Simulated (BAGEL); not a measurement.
# One shape, several levels: triplet C3H4BCl

Wanted: a comparison of 4 runs (UHF/3-21G, ROHF/6-31G*, UHF/6-31G*, ROHF/cc-pVDZ) of triplet C3H4BCl. 

The calculation is run with BAGEL 1.2.2.

2 further runs of the same task are left out: 2 that didn't finish.

**1. Starting point**

C3H4BCl: 9 atoms, total charge 0, spin state triplet. As SMILES of the parent species, `ClBC1C=C1`. The shape is that of a GFN2-xTB optimisation. This is one conformer, not always the lowest. That shape belongs to the parent species and isn't relaxed for this state.

Bond lengths: Cl1–B2 1.701 Å, B2–C3 1.540 Å, C3–C4 1.536 Å, C3–C5 1.535 Å, C4–C5 1.285 Å, B2–H6 1.174 Å, C3–H7 1.092 Å, C4–H8 1.060 Å, C5–H9 1.060 Å. Some angles: Cl1–B2–C3 119.7°, B2–C3–C4 120.6°, B2–C3–C5 121.0°, C4–C3–C5 49.4°, C3–C4–C5 65.2°, C3–C5–C4 65.3°, Cl1–B2–H6 118.4°, C3–B2–H6 122.0°, B2–C3–H7 118.1°, C4–C3–H7 114.9°.

**2. The energy at UHF/3-21G (density fitting with qzvpp-jkfit) (run 1)**

The input, input.json:

```json
{ "bagel" : [

{
  "title" : "molecule",
  "basis" : "3-21g",
  "df_basis" : "qzvpp-jkfit",
  "angstrom" : true,
  "geometry" : [
    { "atom" : "Cl", "xyz" : [    0.540070,    1.293370,   -2.535530 ] },
    { "atom" : "B", "xyz" : [   -0.156840,    0.945200,   -1.023000 ] },
    { "atom" : "C", "xyz" : [    0.367480,   -0.245270,   -0.198310 ] },
    { "atom" : "C", "xyz" : [   -0.566260,   -1.010190,    0.751790 ] },
    { "atom" : "C", "xyz" : [    0.283750,   -0.243440,    1.334630 ] },
    { "atom" : "H", "xyz" : [   -1.039200,    1.621410,   -0.646580 ] },
    { "atom" : "H", "xyz" : [    1.186080,   -0.836520,   -0.612910 ] },
    { "atom" : "H", "xyz" : [   -1.361990,   -1.710390,    0.743850 ] },
    { "atom" : "H", "xyz" : [    0.746910,    0.185840,    2.186060 ] }
  ]
},
{
  "title" : "uhf",
  "nopen" : 2
},
{
  "title" : "print",
  "file" : "orbitals.molden",
  "orbitals" : true
}

]}
```

Run with:

```sh
$ BAGEL_NUM_THREADS=1 BAGEL input.json > input.out
```

Output:

```text
* using 1 threads per process

  ===============================================================
  ===============================================================

  *** Geometry ***

  { "atom" : "Cl", "xyz" : [      1.020584,      2.444115,     -4.791457 ] },
  { "atom" : "B", "xyz" : [     -0.296385,      1.786169,     -1.933190 ] },
  { "atom" : "C", "xyz" : [      0.694437,     -0.463493,     -0.374752 ] },
  { "atom" : "C", "xyz" : [     -1.070076,     -1.908982,      1.420677 ] },
  { "atom" : "C", "xyz" : [      0.536210,     -0.460035,      2.522085 ] },
  { "atom" : "H", "xyz" : [     -1.963803,      3.064021,     -1.221859 ] },
  { "atom" : "H", "xyz" : [      2.241366,     -1.580794,     -1.158232 ] },
  { "atom" : "H", "xyz" : [     -2.573788,     -3.232169,      1.405673 ] },
  { "atom" : "H", "xyz" : [      1.411455,      0.351187,      4.131055 ] },

  Number of auxiliary basis functions:      500

  Since a DF basis is specified, we compute 2- and 3-index integrals:
    o Being stored without compression. Storage requirement is 0.013 GB

  Number of basis functions:       57
  Number of electrons      :       44

    * METHOD: MOLECULE                             0.16

  *** Open-shell HF ***

  === Nuclear Repulsion ===
   170.2990758592

      * DIIS with orbital gradients will be used.

  === UHF iteration (3-21g) ===
      0       -596.79549375          0.02516821           0.07
      1       -596.86713705          0.00723461           0.07
      2       -596.88196555          0.00422319           0.07
      3       -596.89183548          0.00329460           0.07
      4       -596.90395887          0.00323453           0.07
      5       -596.91188518          0.00246139           0.07
      6       -596.92195216          0.00104820           0.07
      7       -596.92311631          0.00084451           0.07
      8       -596.92413402          0.00034929           0.07
      9       -596.92418212          0.00024908           0.07
     10       -596.92424265          0.00009140           0.07
     11       -596.92424705          0.00004618           0.07
     12       -596.92424810          0.00001848           0.07
     13       -596.92424841          0.00001067           0.07
     14       -596.92424855          0.00000514           0.07
     15       -596.92424858          0.00000250           0.07
     16       -596.92424859          0.00000132           0.07
     17       -596.92424860          0.00000072           0.07
     18       -596.92424860          0.00000039           0.07
     19       -596.92424860          0.00000014           0.07
     20       -596.92424860          0.00000006           0.07
     21       -596.92424860          0.00000003           0.07
     22       -596.92424860          0.00000001           0.07
     23       -596.92424860          0.00000001           0.07
    * SCF iteration converged.

    * S^2 (UHF) is 2.0321

    * Permanent dipole moment:
           (    0.206790,     0.468556,    -0.938861) a.u.

    * METHOD: UHF                                  1.73

    * METHOD: PRINT                                0.01

  ===============================================================
```

Run time: 2 s. Hardware: 1 thread of Arm Neoverse V2, shared host; peak memory 0.091 GiB.

**3. A single-point energy at ROHF/6-31G(d) (density fitting with qzvpp-jkfit, spherical functions) (run 2)**

The input, hf.json:

```json
{ "bagel" : [

{
  "title" : "molecule",
  "basis" : "6-31gs.json",
  "df_basis" : "qzvpp-jkfit",
  "angstrom" : true,
  "geometry" : [
    { "atom" : "Cl", "xyz" : [    0.540070,    1.293370,   -2.535530 ] },
    { "atom" : "B", "xyz" : [   -0.156840,    0.945200,   -1.023000 ] },
    { "atom" : "C", "xyz" : [    0.367480,   -0.245270,   -0.198310 ] },
    { "atom" : "C", "xyz" : [   -0.566260,   -1.010190,    0.751790 ] },
    { "atom" : "C", "xyz" : [    0.283750,   -0.243440,    1.334630 ] },
    { "atom" : "H", "xyz" : [   -1.039200,    1.621410,   -0.646580 ] },
    { "atom" : "H", "xyz" : [    1.186080,   -0.836520,   -0.612910 ] },
    { "atom" : "H", "xyz" : [   -1.361990,   -1.710390,    0.743850 ] },
    { "atom" : "H", "xyz" : [    0.746910,    0.185840,    2.186060 ] }
  ]
},
{ "title" : "rohf", "nopen" : 2 },
{ "title" : "print", "file" : "orbitals.molden", "orbitals" : true }

]}
```

The basis set 6-31G* is read from a file made from the Basis Set Exchange's data (not shown).

Run with:

```sh
$ BAGEL_NUM_THREADS=1 BAGEL hf.json > hf.out
```

Output:

```text
* using 1 threads per process

  ===============================================================
  ===============================================================

  *** Geometry ***

  { "atom" : "Cl", "xyz" : [      1.020584,      2.444115,     -4.791457 ] },
  { "atom" : "B", "xyz" : [     -0.296385,      1.786169,     -1.933190 ] },
  { "atom" : "C", "xyz" : [      0.694437,     -0.463493,     -0.374752 ] },
  { "atom" : "C", "xyz" : [     -1.070076,     -1.908982,      1.420677 ] },
  { "atom" : "C", "xyz" : [      0.536210,     -0.460035,      2.522085 ] },
  { "atom" : "H", "xyz" : [     -1.963803,      3.064021,     -1.221859 ] },
  { "atom" : "H", "xyz" : [      2.241366,     -1.580794,     -1.158232 ] },
  { "atom" : "H", "xyz" : [     -2.573788,     -3.232169,      1.405673 ] },
  { "atom" : "H", "xyz" : [      1.411455,      0.351187,      4.131055 ] },

  Number of auxiliary basis functions:      500

  Since a DF basis is specified, we compute 2- and 3-index integrals:
    o Being stored without compression. Storage requirement is 0.027 GB

  Number of basis functions:       82
  Number of electrons      :       44

    * METHOD: MOLECULE                             0.22

  *** Open-shell HF ***

  === Nuclear Repulsion ===
   170.2990758592

      * DIIS with orbital gradients will be used.

  === ROHF iteration (6-31gs.json) ===
      0       -599.75743082          0.02266223           0.11
      1       -599.84078181          0.00783290           0.11
      2       -599.85381834          0.00443988           0.11
      3       -599.86083560          0.00306187           0.11
      4       -599.86784426          0.00253373           0.11
      5       -599.87643011          0.00277320           0.11
      6       -599.88260000          0.00268668           0.11
      7       -599.90024694          0.00110130           0.11
      8       -599.90328384          0.00062153           0.11
      9       -599.90323087          0.00091809           0.11
     10       -599.90364953          0.00035909           0.11
     11       -599.90380686          0.00012071           0.11
     12       -599.90383542          0.00005041           0.11
     13       -599.90383227          0.00001781           0.11
     14       -599.90383398          0.00000898           0.11
     15       -599.90383375          0.00000408           0.11
     16       -599.90383368          0.00000202           0.11
     17       -599.90383371          0.00000116           0.11
     18       -599.90383373          0.00000059           0.11
     19       -599.90383373          0.00000028           0.11
     20       -599.90383372          0.00000015           0.11
     21       -599.90383372          0.00000008           0.11
     22       -599.90383371          0.00000005           0.11
     23       -599.90383371          0.00000003           0.11
     24       -599.90383371          0.00000001           0.11
     25       -599.90383371          0.00000001           0.11
    * SCF iteration converged.

    * S^2 (ROHF) is 2.0000

    * Permanent dipole moment:
           (    0.127377,     0.408865,    -0.741055) a.u.

    * METHOD: ROHF                                 2.92

    * METHOD: PRINT                                0.01

  ===============================================================
```

Run time: 3.3 s. Hardware: 1 thread of Arm Neoverse V2, shared host; peak memory 0.12 GiB.

Run 3 isn't shown in full; the table further down has it.

**4. A single-point energy at ROHF/cc-pVDZ (density fitting with qzvpp-jkfit) (run 4)**

The input, job.json:

```json
{ "bagel" : [

{
  "title" : "molecule",
  "basis" : "cc-pvdz.json",
  "df_basis" : "qzvpp-jkfit",
  "angstrom" : true,
  "geometry" : [
    { "atom" : "Cl", "xyz" : [    0.540070,    1.293370,   -2.535530 ] },
    { "atom" : "B", "xyz" : [   -0.156840,    0.945200,   -1.023000 ] },
    { "atom" : "C", "xyz" : [    0.367480,   -0.245270,   -0.198310 ] },
    { "atom" : "C", "xyz" : [   -0.566260,   -1.010190,    0.751790 ] },
    { "atom" : "C", "xyz" : [    0.283750,   -0.243440,    1.334630 ] },
    { "atom" : "H", "xyz" : [   -1.039200,    1.621410,   -0.646580 ] },
    { "atom" : "H", "xyz" : [    1.186080,   -0.836520,   -0.612910 ] },
    { "atom" : "H", "xyz" : [   -1.361990,   -1.710390,    0.743850 ] },
    { "atom" : "H", "xyz" : [    0.746910,    0.185840,    2.186060 ] }
  ]
},
{
  "title" : "rohf",
  "nopen" : 2
},
{
  "title" : "print",
  "file" : "orbitals.molden",
  "orbitals" : true
}

]}
```

The basis set cc-pVDZ is read from a file made from the Basis Set Exchange's data (not shown).

Run with:

```sh
$ BAGEL_NUM_THREADS=1 BAGEL job.json > job.out
```

Output:

```text
* using 1 threads per process

  ===============================================================
  ===============================================================

  *** Geometry ***

  { "atom" : "Cl", "xyz" : [      1.020584,      2.444115,     -4.791457 ] },
  { "atom" : "B", "xyz" : [     -0.296385,      1.786169,     -1.933190 ] },
  { "atom" : "C", "xyz" : [      0.694437,     -0.463493,     -0.374752 ] },
  { "atom" : "C", "xyz" : [     -1.070076,     -1.908982,      1.420677 ] },
  { "atom" : "C", "xyz" : [      0.536210,     -0.460035,      2.522085 ] },
  { "atom" : "H", "xyz" : [     -1.963803,      3.064021,     -1.221859 ] },
  { "atom" : "H", "xyz" : [      2.241366,     -1.580794,     -1.158232 ] },
  { "atom" : "H", "xyz" : [     -2.573788,     -3.232169,      1.405673 ] },
  { "atom" : "H", "xyz" : [      1.411455,      0.351187,      4.131055 ] },

  Number of auxiliary basis functions:      500

  Since a DF basis is specified, we compute 2- and 3-index integrals:
    o Being stored without compression. Storage requirement is 0.035 GB

  Number of basis functions:       94
  Number of electrons      :       44

    * METHOD: MOLECULE                             0.23

  *** Open-shell HF ***

  === Nuclear Repulsion ===
   170.2990758592

      * DIIS with orbital gradients will be used.

  === ROHF iteration (cc-pvdz.json) ===
      0       -599.77130855          0.02090883           0.13
      1       -599.87228003          0.00920143           0.13
      2       -599.88822003          0.00569403           0.13
      3       -599.89755724          0.00283935           0.13
      4       -599.90487386          0.00229543           0.13
      5       -599.91402438          0.00253735           0.13
      6       -599.92133609          0.00240415           0.13
      7       -599.93702426          0.00080470           0.13
      8       -599.93892431          0.00040724           0.13
      9       -599.93918399          0.00052080           0.13
     10       -599.93938654          0.00021874           0.13
     11       -599.93946932          0.00012912           0.13
     12       -599.93947314          0.00002992           0.13
     13       -599.93947792          0.00001323           0.13
     14       -599.93947810          0.00000652           0.13
     15       -599.93947822          0.00000335           0.13
     16       -599.93947826          0.00000169           0.13
     17       -599.93947830          0.00000081           0.13
     18       -599.93947828          0.00000053           0.13
     19       -599.93947828          0.00000023           0.13
     20       -599.93947826          0.00000013           0.13
     21       -599.93947825          0.00000008           0.13
     22       -599.93947825          0.00000005           0.13
     23       -599.93947825          0.00000002           0.13
     24       -599.93947825          0.00000001           0.13
    * SCF iteration converged.

    * S^2 (ROHF) is 2.0000

    * Permanent dipole moment:
           (    0.097762,     0.374483,    -0.650381) a.u.

    * METHOD: ROHF                                 3.34

    * METHOD: PRINT                                0.01

  ===============================================================
```

Run time: 3.9 s. Hardware: 1 thread of Arm Neoverse V2, shared host; peak memory 0.14 GiB.

**5. The series**

| run | level | energy (Eh) | dipole moment (D) | ⟨S²⟩ | wall time |
| --- | --- | --- | --- | --- | --- |
| 1 | UHF/3-21G (density fitting with qzvpp-jkfit) | -596.924249 | 2.72 | 2.032 | 2 s |
| 2 | ROHF/6-31G* (density fitting with qzvpp-jkfit, spherical functions) | -599.903834 | 2.18 | 2.000 | 3.3 s |
| 3 | UHF/6-31G* (density fitting with qzvpp-jkfit, spherical functions) | -599.913202 | 2.14 | 2.031 | 3.6 s |
| 4 | ROHF/cc-pVDZ (density fitting with qzvpp-jkfit) | -599.939478 | 1.92 | 2.000 | 3.9 s |

**6. Summary of results**

```
            quantity          value
 run 4: total energy  -599.93948 Eh
run 4: dipole moment         1.92 D
         run 4: ⟨S²⟩          2.000
```

**Reading.** The dipole moment (its size) runs from 1.92 D (ROHF/cc-pVDZ) to 2.72 D (UHF/3-21G). The two ends differ in method and basis. All runs together took 13 s, the longest 3.9 s.
